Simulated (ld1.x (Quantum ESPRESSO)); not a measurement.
# A TM potential for Th, from input to tests

Do these settings give a usable potential? It is generated, then checked for transferability, scattering, ghosts and hardness.

Program: ld1.x (Quantum ESPRESSO) 7.5. Reference atom: LDA (PZ), fully relativistic, spherical and spin-unpolarised. All values are calculated.

## 1. The design

Typed settings, in words:

- element: thorium (Th, Z = 90)
- type: norm-conserving Troullier–Martins (Kleinman–Bylander form)
- frozen core: [Xe] 4f14
- valence charge: 22
- reference configuration: 5d10 5f0 6s2 6p6 6d2 7s2 7p0
- partial waves: 6s (bound): rc 1.60 bohr; 5d (bound): rc 1.60 bohr; 5f (bound, empty): rc 2.05 bohr; 6p (bound): rc 2.00 bohr
- occupied shells without a wave: 6d, 7s
- local potential: the p channel
- core correction: not asked for

## 2. Generation

Th.in

```
 &input
   title='Th', zed=90., rel=2, dft='PZ', iswitch=3,
   config='[Rn] 5f0 6d2 7s2 7p0', rel_dist='average',
   nld=7, rlderiv=2.25, eminld=-9.0, emaxld=5.0, deld=0.04
 /
 &inputp
   pseudotype=2, tm=.true., lloc=1,
   nlcc=.false.,
   file_pseudopw='Th.UPF', file_wfcaegen='ae.wfc', file_wfcncgen='nc.wfc', file_beta='beta', file_chi='chi'
 /
4
6S  1  0   2.00   0.00  1.60  1.60  0.0
5D  3  2  10.00   0.00  1.60  1.60  0.0
5F  4  3   0.00   0.00  2.05  2.05  0.0
6P  2  1   6.00   0.00  2.00  2.00  0.0
 &test
   configts(1)='5d10 5f0 6s2 6p6 6d2 7s2 7p0'
 /
```

Launch:

```bash
$ ld1.x < Th.in > Th.out
```

The output, Th.out (without the banner and most projector matrices):

```text
     Program LD1 v.7.5
 classical turning point too close to mesh           7           0          -1
 classical turning point too close to mesh           7           1           1
 classical turning point too close to mesh           7           1          -2
     --------------------------- All-electron run ----------------------------

     Th
     dirac relativistic calculation

     atomic number is 90.00
     dft =PZ   lsd =0 sic =0 latt =0  beta=0.20 tr2=1.0E-14
     Exchange-correlation= PZ
                           (   1   1   0   0   0   0   0)
     mesh =1289 r(mesh) =  99.50325 a.u. xmin = -7.00 dx = 0.01250
     1 Ry =  13.60569312 eV, c = 137.03599908

     n l j   nl                  e(Ry)          e(Ha)          e(eV)
     Spin orbit split results
     1 0 0.5 1S 1( 2.00)     -8065.3765     -4032.6882   -109735.0375
     2 0 0.5 2S 1( 2.00)     -1494.0172      -747.0086    -20327.1394
     2 1 0.5 2P 1( 2.00)     -1439.6929      -719.8464    -19588.0196
     2 1 1.5 2P 1( 4.00)     -1187.4952      -593.7476    -16156.6955
     3 0 0.5 3S 1( 2.00)      -374.3230      -187.1615     -5092.9233
     3 1 0.5 3P 1( 2.00)      -349.6571      -174.8285     -4757.3271
     3 1 1.5 3P 1( 4.00)      -291.9011      -145.9506     -3971.5172
     4 0 0.5 4S 1( 2.00)       -94.0230       -47.0115     -1279.2482
     4 1 0.5 4P 1( 2.00)       -83.0030       -41.5015     -1129.3132
     4 1 1.5 4P 1( 4.00)       -68.0979       -34.0489      -926.5187
     3 2 1.5 3D 1( 4.00)      -252.4965      -126.2482     -3435.3893
     3 2 2.5 3D 1( 6.00)      -240.6427      -120.3213     -3274.1102
     5 0 0.5 5S 1( 2.00)       -20.7270       -10.3635      -282.0049
     5 1 0.5 5P 1( 2.00)       -16.5247        -8.2624      -224.8304
     5 1 1.5 5P 1( 4.00)       -13.0869        -6.5435      -178.0567
     4 2 1.5 4D 1( 4.00)       -50.4438       -25.2219      -686.3235
     4 2 2.5 4D 1( 6.00)       -47.6881       -23.8440      -648.8293
     6 0 0.5 6S 1( 2.00)        -3.3733        -1.6866       -45.8956
     5 2 1.5 5D 1( 4.00)        -6.9501        -3.4751       -94.5614
     5 2 2.5 5D 1( 6.00)        -6.4454        -3.2227       -87.6937
     4 3 2.5 4F 1( 6.00)       -24.5074       -12.2537      -333.4398
     4 3 3.5 4F 1( 8.00)       -23.8047       -11.9024      -323.8796
     6 1 0.5 6P 1( 2.00)        -2.1589        -1.0794       -29.3727
     6 1 1.5 6P 1( 4.00)        -1.5754        -0.7877       -21.4339
     5 3 2.5 5F 1( 0.00)        -0.3108        -0.1554        -4.2283
     5 3 3.5 5F 1( 0.00)        -0.2626        -0.1313        -3.5731
     6 2 1.5 6D 1( 0.80)        -0.2595        -0.1297        -3.5304
     6 2 2.5 6D 1( 1.20)        -0.2210        -0.1105        -3.0063
     7 0 0.5 7S 1( 2.00)        -0.3361        -0.1681        -4.5734
     7 1 0.5 7P 1( 0.00)        -0.1339        -0.0670        -1.8221
     7 1 1.5 7P 1( 0.00)        -0.0878        -0.0439        -1.1947
     Averaged results
     1 0     1S 1( 2.00)     -8065.3765     -4032.6882   -109735.0375
     2 0     2S 1( 2.00)     -1494.0172      -747.0086    -20327.1394
     2 1     2P 1( 6.00)     -1271.5611      -635.7806    -17300.4702
     3 0     3S 1( 2.00)      -374.3230      -187.1615     -5092.9233
     3 1     3P 1( 6.00)      -311.1531      -155.5766     -4233.4539
     4 0     4S 1( 2.00)       -94.0230       -47.0115     -1279.2482
     4 1     4P 1( 6.00)       -73.0662       -36.5331      -994.1169
     3 2     3D 1(10.00)      -245.3842      -122.6921     -3338.6218
     5 0     5S 1( 2.00)       -20.7270       -10.3635      -282.0049
     5 1     5P 1( 6.00)       -14.2329        -7.1164      -193.6479
     4 2     4D 1(10.00)       -48.7904       -24.3952      -663.8270
     6 0     6S 1( 2.00)        -3.3733        -1.6866       -45.8956
     5 2     5D 1(10.00)        -6.6473        -3.3236       -90.4408
     4 3     4F 1(14.00)       -24.1059       -12.0529      -327.9769
     6 1     6P 1( 6.00)        -1.7699        -0.8849       -24.0802
     5 3     5F 1( 0.00)        -0.2833        -0.1416        -3.8539
     6 2     6D 1( 2.00)        -0.2364        -0.1182        -3.2159
     7 0     7S 1( 2.00)        -0.3361        -0.1681        -4.5734
     7 1     7P 1( 0.00)        -0.1032        -0.0516        -1.4039

     final scf error:  7.9E-15 reached in  32 iterations

     Etot =  -53046.111502 Ry,  -26523.055751 Ha, -721729.114471 eV

     Ekin =   64324.496329 Ry,   32162.248165 Ha,  875179.357347 eV
     Encl = -136336.198899 Ry,  -68168.099450 Ha,-1854948.483779 eV
     Eh   =   19857.513518 Ry,    9928.756759 Ha,  270175.235114 eV
     Exc  =    -891.922451 Ry,    -445.961225 Ha,  -12135.223152 eV

     normalization and overlap integrals

     s(1S/1S) =  1.000000  <r> =   0.0141  <r2> =    0.0003  r(max) =   0.0084
     s(2S/2S) =  1.000000  <r> =   0.0584  <r2> =    0.0041  r(max) =   0.0498
     s(2P/2P) =  1.000000  <r> =   0.0475  <r2> =    0.0029  r(max) =   0.0364
     s(2P/2P) =  1.000000  <r> =   0.0574  <r2> =    0.0040  r(max) =   0.0445
     s(3S/3S) =  1.000000  <r> =   0.1521  <r2> =    0.0266  r(max) =   0.1423
     s(3P/3P) =  1.000000  <r> =   0.1431  <r2> =    0.0240  r(max) =   0.1320
     s(3P/3P) =  1.000000  <r> =   0.1611  <r2> =    0.0302  r(max) =   0.1477
     s(4S/4S) =  1.000000  <r> =   0.3317  <r2> =    0.1243  r(max) =   0.3167
     s(4P/4P) =  1.000000  <r> =   0.3304  <r2> =    0.1244  r(max) =   0.3128
     s(4P/4P) =  1.000000  <r> =   0.3667  <r2> =    0.1527  r(max) =   0.3457
     s(3D/3D) =  1.000000  <r> =   0.1390  <r2> =    0.0227  r(max) =   0.1151
     s(3D/3D) =  1.000000  <r> =   0.1444  <r2> =    0.0243  r(max) =   0.1195
     s(5S/5S) =  1.000000  <r> =   0.6976  <r2> =    0.5442  r(max) =   0.6621
     s(5P/5P) =  1.000000  <r> =   0.7282  <r2> =    0.5957  r(max) =   0.6789
     s(5P/5P) =  1.000000  <r> =   0.8080  <r2> =    0.7329  r(max) =   0.7503
     s(4D/4D) =  1.000000  <r> =   0.3645  <r2> =    0.1532  r(max) =   0.3329
     s(4D/4D) =  1.000000  <r> =   0.3755  <r2> =    0.1623  r(max) =   0.3457
     s(6S/6S) =  1.000000  <r> =   1.5349  <r2> =    2.6304  r(max) =   1.4193
     s(5D/5D) =  1.000000  <r> =   0.9139  <r2> =    0.9489  r(max) =   0.8189
     s(5D/5D) =  1.000000  <r> =   0.9425  <r2> =    1.0092  r(max) =   0.8502
     s(4F/4F) =  1.000000  <r> =   0.3677  <r2> =    0.1589  r(max) =   0.2938
     s(4F/4F) =  1.000000  <r> =   0.3732  <r2> =    0.1636  r(max) =   0.2975
     s(6P/6P) =  1.000000  <r> =   1.7169  <r2> =    3.3117  r(max) =   1.5491
     s(6P/6P) =  1.000000  <r> =   1.9464  <r2> =    4.2636  r(max) =   1.7336
     s(5F/5F) =  1.000000  <r> =   1.5825  <r2> =    3.1362  r(max) =   1.1476
     s(5F/5F) =  1.000000  <r> =   1.6322  <r2> =    3.3598  r(max) =   1.1621
     s(6D/6D) =  1.000000  <r> =   3.0524  <r2> =   10.9755  r(max) =   2.3695
     s(6D/6D) =  1.000000  <r> =   3.2262  <r2> =   12.2995  r(max) =   2.4910
     s(7S/7S) =  1.000000  <r> =   4.0458  <r2> =   18.4526  r(max) =   3.4910
     s(7P/7P) =  1.000000  <r> =   5.2459  <r2> =   31.3847  r(max) =   4.4269
     s(7P/7P) =  1.000000  <r> =   6.0803  <r2> =   42.2380  r(max) =   5.0794

     ------------------------ End of All-electron run ------------------------

     --------------------- Generating NC pseudopotential ---------------------

      Generating local pot.: lloc=1, j= 0.50, matching radius rcloc =   2.0000

      Generating local pot.: lloc=1, j= 1.50, matching radius rcloc =   2.0000

     Fully relativistic calculation: |psi|^2

     Wfc 6S LC norm =  0.99973001 SC norm =  0.00026857 missing  0.00000142

     Wfc 5D LC norm =  0.99934222 SC norm =  0.00065777 missing  0.00000001

     Wfc 5D LC norm =  0.99937710 SC norm =  0.00062284 missing  0.00000006

     Wfc 5F LC norm =  0.99974864 SC norm =  0.00025126 missing  0.00000010

     Wfc 5F LC norm =  0.99976050 SC norm =  0.00023391 missing  0.00000559

      Wfc   6S  rcut= 1.608  Using Troullier-Martins method

      Wfc   5D  rcut= 1.608  Using Troullier-Martins method

      Wfc   5D  rcut= 1.608  Using Troullier-Martins method

      Wfc   5F  rcut= 2.065  Using Troullier-Martins method

      Wfc   5F  rcut= 2.065  Using Troullier-Martins method

     ------------------- End of pseudopotential generation -------------------

 classical turning point too close to mesh           7           0          -1
 classical turning point too close to mesh           7           1           1
 classical turning point too close to mesh           7           1          -2
     [... the all-electron block is printed once more ...]


     Computing logarithmic derivative in   2.23996

       Warning: n=3, l=2 expected 0 nodes, found 1
       Setting wfc to zero for this iteration
       (This warning will only be printed once per wavefunction)

       Warning: n=3, l=1 expected 1 nodes, found 0
       Setting wfc to zero for this iteration
       (This warning will only be printed once per wavefunction)

     Computing logarithmic derivative in   2.23996
     Computing the partial wave expansion
     R is outside the sphere for l=    0 j= 0.50
       no projector for channel:   1
       no projector for channel:   1
     R is outside the sphere for l=    2 j= 1.50
     R is outside the sphere for l=    2 j= 2.50
     R is outside the sphere for l=    3 j= 2.50
     R is outside the sphere for l=    3 j= 3.50

     ---------------------- Testing the pseudopotential ----------------------

     Th
     dirac relativistic calculation

     atomic number is 90.00   valence charge is 22.00
     dft =PZ   lsd =0 sic =0 latt =0  beta=0.20 tr2=1.0E-14
     mesh =1289 r(mesh) =  99.50325 xmin = -7.00 dx = 0.01250

     n l  j  nl             e AE (Ry)       e PS (Ry)    De AE-PS (Ry)
     3 2 1.5 5D   1( 4.00)       -6.95014       -6.95014       -0.00000
     3 2 2.5 5D   1( 6.00)       -6.44537       -6.44537        0.00001
     4 3 2.5 5F   1( 0.00)       -0.31077       -0.31076       -0.00001
     4 3 3.5 5F   1( 0.00)       -0.26262       -0.26262        0.00000
     1 0 0.5 6S   1( 2.00)       -3.37326       -3.37329        0.00003
     2 1 0.5 6P   1( 2.00)       -2.15885       -1.74121       -0.41765  !
     2 1 1.5 6P   1( 4.00)       -1.57536       -1.74121        0.16584  !
     4 2 1.5 6D   1( 0.80)       -0.25948       -0.15926       -0.10022  !
     4 2 2.5 6D   1( 1.20)       -0.22096       -0.14271       -0.07824  !
     2 0 0.5 7S   1( 2.00)       -0.33614       -0.34581        0.00967  !
     3 1 0.5 7P   1( 0.00)       -0.13392       -0.13392        0.00000
     3 1 1.5 7P   1( 0.00)       -0.08781       -0.08781        0.00000

     eps = 2.2E-15  iter = 19

     Etot =  -53046.111502 Ry,  -26523.055751 Ha, -721729.114471 eV
     Etotps =  -346.488376 Ry,    -173.244188 Ha,   -4714.214518 eV

     Ekin =     144.830565 Ry,      72.415283 Ha,    1970.520224 eV
     Encl =    -559.292175 Ry,    -279.646088 Ha,   -7609.557700 eV
     Ehrt =     270.177702 Ry,     135.088851 Ha,    3675.954896 eV
     Ecxc =     -26.699331 Ry,     -13.349665 Ha,    -363.262902 eV
     Epseu=    -175.505137 Ry,     -87.752568 Ha,   -2387.869035 eV

     ---------------------- End of pseudopotential test ----------------------
```

Run time: 2.8 s. Hardware: 1 thread, shared host. (Generation and the later configuration tests together.)

(Continued in part 2 of 2.)
